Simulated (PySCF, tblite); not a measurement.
# C4H14GaN: geometry, infrared bands and NMR shifts

What infrared bands and NMR shifts should C4H14GaN (`CC[N+](C)(C)[GaH3-]`) show?

Computed with tblite 0.8.0 and PySCF 2.14.0, with density-fitted response routines of our own, on a single molecule in the gas phase. Atoms are numbered from 0 throughout.

## 1. The starting structure

20 atoms, charge 0, multiplicity 1; geometry from: force field or distance geometry start.

Bonds of the start (Å): C0–C1 1.53, C1–N2 1.42, N2–C3 1.45, N2–C4 1.46, N2–Ga5 1.90, C0–H6 1.11, C0–H7 1.10, C0–H8 1.10, C1–H9 1.13, C1–H10 1.11, C3–H11 1.09, C3–H12 1.13, C3–H13 1.10, C4–H14 1.11, C4–H15 1.11, C4–H16 1.10, Ga5–H17 1.60, Ga5–H18 1.61, Ga5–H19 1.61.

## 2. Optimising the geometry with GFN2-xTB

Job settings and geometry (Å):

```
{"job": {"kind": "relax", "xc": "GFN2-xTB", "basis": "xTB"}, "charge": 0, "multiplicity": 1}
C      2.032800    -0.232700     0.023800
C      0.702000    -0.981400    -0.017300
N     -0.426800    -0.117500     0.017200
C     -1.470000    -0.723700    -0.786600
C     -0.821300     0.029400     1.418700
Ga    -0.117200     1.620100    -0.679200
H      2.808800    -1.015500     0.135600
H      2.119400     0.300700    -0.938600
H      2.063800     0.467200     0.873400
H      0.657800    -1.599200     0.933400
H      0.613900    -1.641300    -0.903400
H     -1.945200     0.059700    -1.374700
H     -2.187500    -1.191800    -0.044500
H     -1.105200    -1.519100    -1.455000
H     -0.237900     0.856400     1.872900
H     -1.899400     0.280300     1.478700
H     -0.661300    -0.888900     1.998100
H     -0.114800     1.528300    -2.275500
H      1.266400     2.159000    -0.065300
H     -1.283500     2.620700    -0.214600
```

Started as:

```
$ OMP_NUM_THREADS=1 python probes_run.py task.json out
```

The driver reads the jobs from task.json and runs them one after another.

Standard output:

```text
step      E/eV     max force
  0    -538.50424    2.709
  1    -538.78466    1.930
  2    -538.98169    1.017
  3    -539.07727    0.814
  4    -539.14358    0.545
  5    -539.17565    0.520
  6    -539.20524    0.433
  7    -539.23295    0.474
  8    -539.25792    0.462
  9    -539.27366    0.280
 10    -539.28387    0.253
 11    -539.29484    0.277
 12    -539.31056    0.487
 13    -539.32975    0.537
 14    -539.34497    0.346
 15    -539.35307    0.188
 16    -539.35918    0.201
 17    -539.36726    0.237
 18    -539.37831    0.275
 19    -539.39047    0.263
 20    -539.40122    0.275
 21    -539.41113    0.270
 22    -539.42172    0.267
 23    -539.43216    0.249
 24    -539.44026    0.190
 25    -539.44700    0.198
 26    -539.45499    0.236
 27    -539.46536    0.237
 28    -539.47804    0.290
 29    -539.49197    0.249
 30    -539.50585    0.322
 31    -539.50993    0.507
 32    -539.52679    0.282
 33    -539.53414    0.170
 34    -539.54486    0.231
 35    -539.54882    0.202
 36    -539.55666    0.181
 37    -539.56010    0.128
 38    -539.56275    0.171
 39    -539.56558    0.158
 40    -539.56818    0.115
 41    -539.57088    0.096
 42    -539.57244    0.111
 43    -539.57540    0.097
 44    -539.57762    0.108
 45    -539.57975    0.097
 46    -539.58122    0.087
 47    -539.58236    0.076
 48    -539.58331    0.076
 49    -539.58420    0.080
 50    -539.58517    0.110
 51    -539.58630    0.093
 52    -539.58764    0.056
 53    -539.58829    0.056
 54    -539.58925    0.067
 55    -539.59012    0.074
 56    -539.59093    0.070
 57    -539.59151    0.053
 58    -539.59190    0.040
 59    -539.59216    0.034
 60    -539.59242    0.040
 61    -539.59272    0.039
 62    -539.59306    0.042
 63    -539.59336    0.037
 64    -539.59359    0.043
 65    -539.59382    0.041
 66    -539.59414    0.046
 67    -539.59463    0.062
 68    -539.59515    0.050
 69    -539.59554    0.038
 70    -539.59580    0.034
 71    -539.59606    0.042
 72    -539.59643    0.054
 73    -539.59681    0.041
 74    -539.59707    0.036
 75    -539.59723    0.030
 76    -539.59738    0.030
 77    -539.59752    0.026
 78    -539.59764    0.021
 79    -539.59773    0.020
 80    -539.59784    0.026
 81    -539.59800    0.041
 82    -539.59824    0.045
 83    -539.59848    0.036
 84    -539.59867    0.032
 85    -539.59883    0.029
 86    -539.59898    0.033
 87    -539.59913    0.033
 88    -539.59927    0.025
 89    -539.59936    0.020
 90    -539.59942    0.020
 91    -539.59950    0.026
 92    -539.59960    0.029
 93    -539.59970    0.019
 94    -539.59980    0.021
 95    -539.59991    0.025
 96    -539.60006    0.032
 97    -539.60030    0.040
 98    -539.60055    0.034
 99    -539.60071    0.021
100    -539.60079    0.022
101    -539.60086    0.020
102    -539.60095    0.022
103    -539.60108    0.018
104    -539.60116    0.018
105    -539.60121    0.015
106    -539.60125    0.015
107    -539.60129    0.012
108    -539.60132    0.011
109    -539.60133    0.012
110    -539.60135    0.012
111    -539.60137    0.011
112    -539.60140    0.012
113    -539.60143    0.011
114    -539.60145    0.007
```

Relaxation path: (not every step is listed)

```
step  energy from step 0 (eV)  largest force (eV/Å)
   0                   0.0000                2.7093
   1                  -0.2804                1.9302
   2                  -0.4774                1.0168
   3                  -0.5730                0.8138
   4                  -0.6393                0.5452
   5                  -0.6714                0.5199
   6                  -0.7010                0.4333
   7                  -0.7287                0.4743
   8                  -0.7537                0.4619
  18                  -0.8741                0.2748
  28                  -0.9738                0.2898
  38                  -1.0585                0.1713
  48                  -1.0791                0.0758
  58                  -1.0877                0.0400
  68                  -1.0909                0.0496
  78                  -1.0934                0.0215
  88                  -1.0950                0.0249
  98                  -1.0963                0.0339
 108                  -1.0971                0.0112
 109                  -1.0971                0.0122
 110                  -1.0971                0.0121
 111                  -1.0971                0.0109
 112                  -1.0972                0.0124
 113                  -1.0972                0.0110
 114                  -1.0972                0.0066
```

Distances of close pairs at the start and the end, largest changes first:

```
   bond  before (Å)  after (Å)  change (Å)
 N2–Ga5       1.897      2.082      +0.185
Ga5–H18       1.607      1.533      -0.074
Ga5–H19       1.605      1.535      -0.070
Ga5–H17       1.599      1.534      -0.065
  C1–N2       1.422      1.468      +0.047
 C3–H12       1.133      1.095      -0.038
  C1–H9       1.135      1.100      -0.035
  C0–H6       1.108      1.088      -0.020
```

The next job starts from the end point, and lists it.

## 3. Harmonic vibrations with GFN2-xTB

Job settings and geometry (Å):

```
{"job": {"kind": "ir", "xc": "GFN2-xTB", "basis": "xTB"}, "charge": 0, "multiplicity": 1}
C      2.052988    -0.358156     0.209909
C      0.722908    -1.018802    -0.112959
N     -0.418927    -0.106631     0.030513
C     -1.596744    -0.733429    -0.564918
C     -0.690038     0.195320     1.430992
Ga    -0.155943     1.699825    -0.970438
H      2.863272    -1.044155    -0.026203
H      2.167618     0.542000    -0.399422
H      2.132264    -0.088017     1.260525
H      0.567457    -1.907304     0.516638
H      0.744964    -1.337258    -1.160212
H     -2.467885    -0.097638    -0.402549
H     -1.784589    -1.722715    -0.134071
H     -1.444770    -0.829267    -1.642684
H      0.181022     0.670304     1.880495
H     -1.518928     0.905337     1.481392
H     -0.948854    -0.707484     1.994881
H      0.454673     1.216872    -2.291910
H      0.740509     2.535512    -0.049533
H     -1.606145     2.196365    -1.053482
```

Standard output:

```text
mode    cm-1     km/mol
  1      86.0      0.07
  2     136.8      3.14
  3     161.9      1.38
  4     170.6     25.09
  5     191.7      0.78
  6     252.7      1.54
  7     258.7      1.06
  8     268.5      1.41
  9     313.1      1.30
 10     423.4     13.34
 11     428.9     19.82
 12     471.8     45.93
 13     491.8     97.51
 14     521.7     51.56
 15     701.3    454.04
 16     743.6    364.45
 17     783.8    302.07
 18     817.9     19.43
 19     848.3      7.09
 20     987.5     15.04
 21    1024.5      6.80
 22    1059.6     22.55
 23    1071.8      3.10
 24    1088.6      5.84
 25    1103.2      3.83
 26    1191.9     27.49
 27    1210.7      7.69
 28    1243.8      8.98
 29    1288.8     13.65
 30    1353.7      2.46
 31    1372.4     10.09
 32    1398.7     13.63
 33    1406.6      5.46
 34    1421.8      4.23
 35    1454.6      2.74
 36    1462.5      3.04
 37    1466.6      1.51
 38    1472.3      7.85
 39    1474.9      7.64
 40    1479.5     22.96
 41    1492.6      3.57
 42    1837.9    449.59
 43    1846.1    453.53
 44    2880.4     55.38
 45    2935.3      7.53
 46    2939.9     83.32
 47    2946.8     19.60
 48    2966.6     27.66
 49    2973.9     21.97
 50    2974.4     13.89
 51    2996.7     16.00
 52    3014.6      8.55
 53    3033.3     30.95
 54    3041.8     19.22
```

Which atoms move in the most intense modes:

```
cm⁻¹  km/mol                         atoms
 492    97.5            H17 45 %, H18 31 %
 701   454.0  H17 34 %, H19 31 %, H18 31 %
 744   364.4  H17 63 %, H18 19 %, H19 16 %
 784   302.1            H19 47 %, H18 46 %
1838   449.6            H19 64 %, H18 28 %
1846   453.5            H17 57 %, H18 38 %
2880    55.4                       H9 92 %
2940    83.3            H12 64 %, H16 29 %
```

## 4. Shielding tensors: PBE0/pcSseg-1

Same as in step 3 but for these lines:

```diff
@@ -1,2 +1,2 @@
-{"job": {"kind": "ir", "xc": "GFN2-xTB", "basis": "xTB"}, "charge": 0, "multiplicity": 1}
+{"job": {"kind": "nmr", "xc": "PBE0", "basis": "pcSseg-1"}, "charge": 0, "multiplicity": 1}
 C      2.052988    -0.358156     0.209909
```

With the program's defaults for keys left out, this is: GIAO PBE0/pcSseg-1 NMR shielding, non-relativistic, gas phase.

Standard output:

```text
coarse grid: 67864 points
cycle   1  E = -2139.6125753713  dE = -1.603e-01  |g| = 9.400e-01  |ddm| = 3.766e+00
cycle   2  E = -2139.5945743851  dE =  1.800e-02  |g| = 1.021e+00  |ddm| = 9.501e-01
cycle   3  E = -2139.6866471092  dE = -9.207e-02  |g| = 9.000e-02  |ddm| = 5.616e-01
cycle   4  E = -2139.6875561133  dE = -9.090e-04  |g| = 2.826e-02  |ddm| = 9.537e-02
cycle   5  E = -2139.6877352517  dE = -1.791e-04  |g| = 7.715e-03  |ddm| = 3.099e-02
cycle   6  E = -2139.6877478133  dE = -1.256e-05  |g| = 2.342e-03  |ddm| = 8.119e-03
cycle   7  E = -2139.6877488399  dE = -1.027e-06  |g| = 4.777e-04  |ddm| = 1.622e-03
final grid: 144328 points
cycle   8  E = -2139.6877907532  dE = -1.531e-07  |g| = 5.184e-04  |ddm| = 2.765e-03
cycle   9  E = -2139.6877907361  dE =  1.712e-08  |g| = 5.990e-04  |ddm| = 8.142e-04
cycle  10  E = -2139.6877908166  dE = -8.052e-08  |g| = 6.412e-05  |ddm| = 4.101e-04
cycle  11  E = -2139.6877908174  dE = -8.299e-10  |g| = 1.319e-05  |ddm| = 5.821e-05
converged SCF energy = -2139.6877908174

GIAO shielding tensors (ppm)
atom      isotropic    diamagn.    paramagn.     s11        s22        s33       span
  0 C      170.750     249.280     -78.530    155.831    173.408    183.011     27.180
  1 C      128.264     249.321    -121.056    100.812    114.704    169.277     68.465
  2 N      217.911     321.274    -103.363    202.575    208.481    242.677     40.102
  3 C      134.426     249.032    -114.606    107.757    112.217    183.303     75.546
  4 C      140.958     250.077    -109.120    109.655    128.687    184.531     74.876
  5 Ga    1453.300    2640.668   -1187.367   1386.575   1408.002   1565.323    178.748
  6 H       30.581      28.803       1.778     26.000     27.254     38.488     12.487
  7 H       29.313      30.565      -1.252     23.225     30.859     33.856     10.632
  8 H       30.309      31.101      -0.792     25.864     29.283     35.779      9.916
  9 H       29.480      32.438      -2.958     24.713     28.835     34.891     10.178
 10 H       28.811      32.805      -3.994     24.410     28.032     33.990      9.580
 11 H       28.721      31.078      -2.357     24.142     26.898     35.122     10.981
 12 H       29.675      30.911      -1.236     25.864     26.823     36.339     10.475
 13 H       28.785      31.104      -2.318     24.196     26.996     35.163     10.967
 14 H       28.538      32.169      -3.631     24.508     26.947     34.159      9.650
 15 H       28.915      31.391      -2.476     23.947     27.675     35.123     11.175
 16 H       30.081      31.462      -1.382     26.288     26.704     37.251     10.963
 17 H       27.865      31.422      -3.557     21.017     24.667     37.912     16.896
 18 H       27.684      31.335      -3.651     20.831     24.833     37.388     16.556
 19 H       27.916      31.383      -3.467     20.877     24.867     38.004     17.127
```

Run time: 33 s. Hardware: 1 thread of Arm Neoverse V1, shared host; peak memory 0.91 GiB.

The references, computed at this level on geometries of the same kind, shield at (ppm): 1H TMS 31.72, 13C TMS 186.9, 15N NH3 267.7. Their shielding less the atom's gives the shift. The references are single molecules in the gas phase, so shifts against H2O, NH3, PH3, H3PO4 or CFCl3 are not on the usual liquid scales and can be off by tens of ppm. Atoms listed in one row are averaged.

```
                       atoms                              environment  σ (ppm)  δ (ppm)
                          C1                      sp3 CH2 bonded to N    128.3     58.7
                      C3, C4                methyl carbon bonded to N    137.7     49.2
                          C0                            methyl carbon    170.7     16.2
               H17, H18, H19             hydrogen on a Ga bonded to N    27.82     3.90
H11, H12, H13, H14, H15, H16  hydrogen on a methyl carbon bonded to N    29.12     2.60
                     H9, H10       hydrogen on an sp3 CH2 bonded to N    29.15     2.57
                  H6, H7, H8              hydrogen on a methyl carbon    30.07     1.65
                          N2         donor nitrogen of a Lewis adduct    217.9     49.8
                         Ga5                      Ga bonded to N, 3 H     1453        –
```

The run also stored atomic charges by several schemes (e):

```
 atoms  Mulliken    IAO  Hirshfeld  ESP fit
    C0     -0.28  -0.41      -0.11    -0.34
    C1     -0.09  -0.15      -0.01     0.07
    N2     -0.78  -0.15      -0.01     0.02
C3, C4     -0.09  -0.30      -0.06    -0.45
   Ga5      0.22   0.18       0.21     0.54
```

Mayer bond orders: C0–C1 1.07, C1–N2 0.89, N2–C3 0.92, N2–C4 0.91, N2–Ga5 0.28.

## 5. Results

| quantity | value |
| --- | --- |
| strongest single infrared mode (GFN2-xTB) | 701 cm⁻¹, 454 km/mol |
| zero-point energy (GFN2-xTB) | 104.3 kcal/mol |
| 13C shifts against TMS (PBE0/pcSseg-1, means over atoms taken as alike) | 58.7, 49.2, 16.2 ppm |
| 1H shifts against TMS (PBE0/pcSseg-1, means over atoms taken as alike) | 3.90, 2.60, 2.57, 1.65 ppm |
| 15N shifts against NH3 (PBE0/pcSseg-1) | 49.8 ppm |
| shieldings of Ga (PBE0/pcSseg-1) | Ga5 1453.3 ppm |

Relaxing lowered the energy by 1.097 eV in 114 steps; the close pair that moved most is N2–Ga5, from 1.897 to 2.082 Å. No mode is imaginary among the 54: a minimum at this level. The strongest single mode, at 701 cm⁻¹, has its largest shares on H17, H19 and H18 (the list is cut at 3 atoms). GFN2-xTB is a fitted tight-binding method: band positions and strengths are rough. Its intensities can rank the bands wrongly. At PBE0/pcSseg-1: The widest tensor belongs to Ga5: span 179 ppm, with a paramagnetic part of -1187 ppm. Spin-orbit coupling is left out, which matters for shieldings and couplings at and beside the heavy atoms.
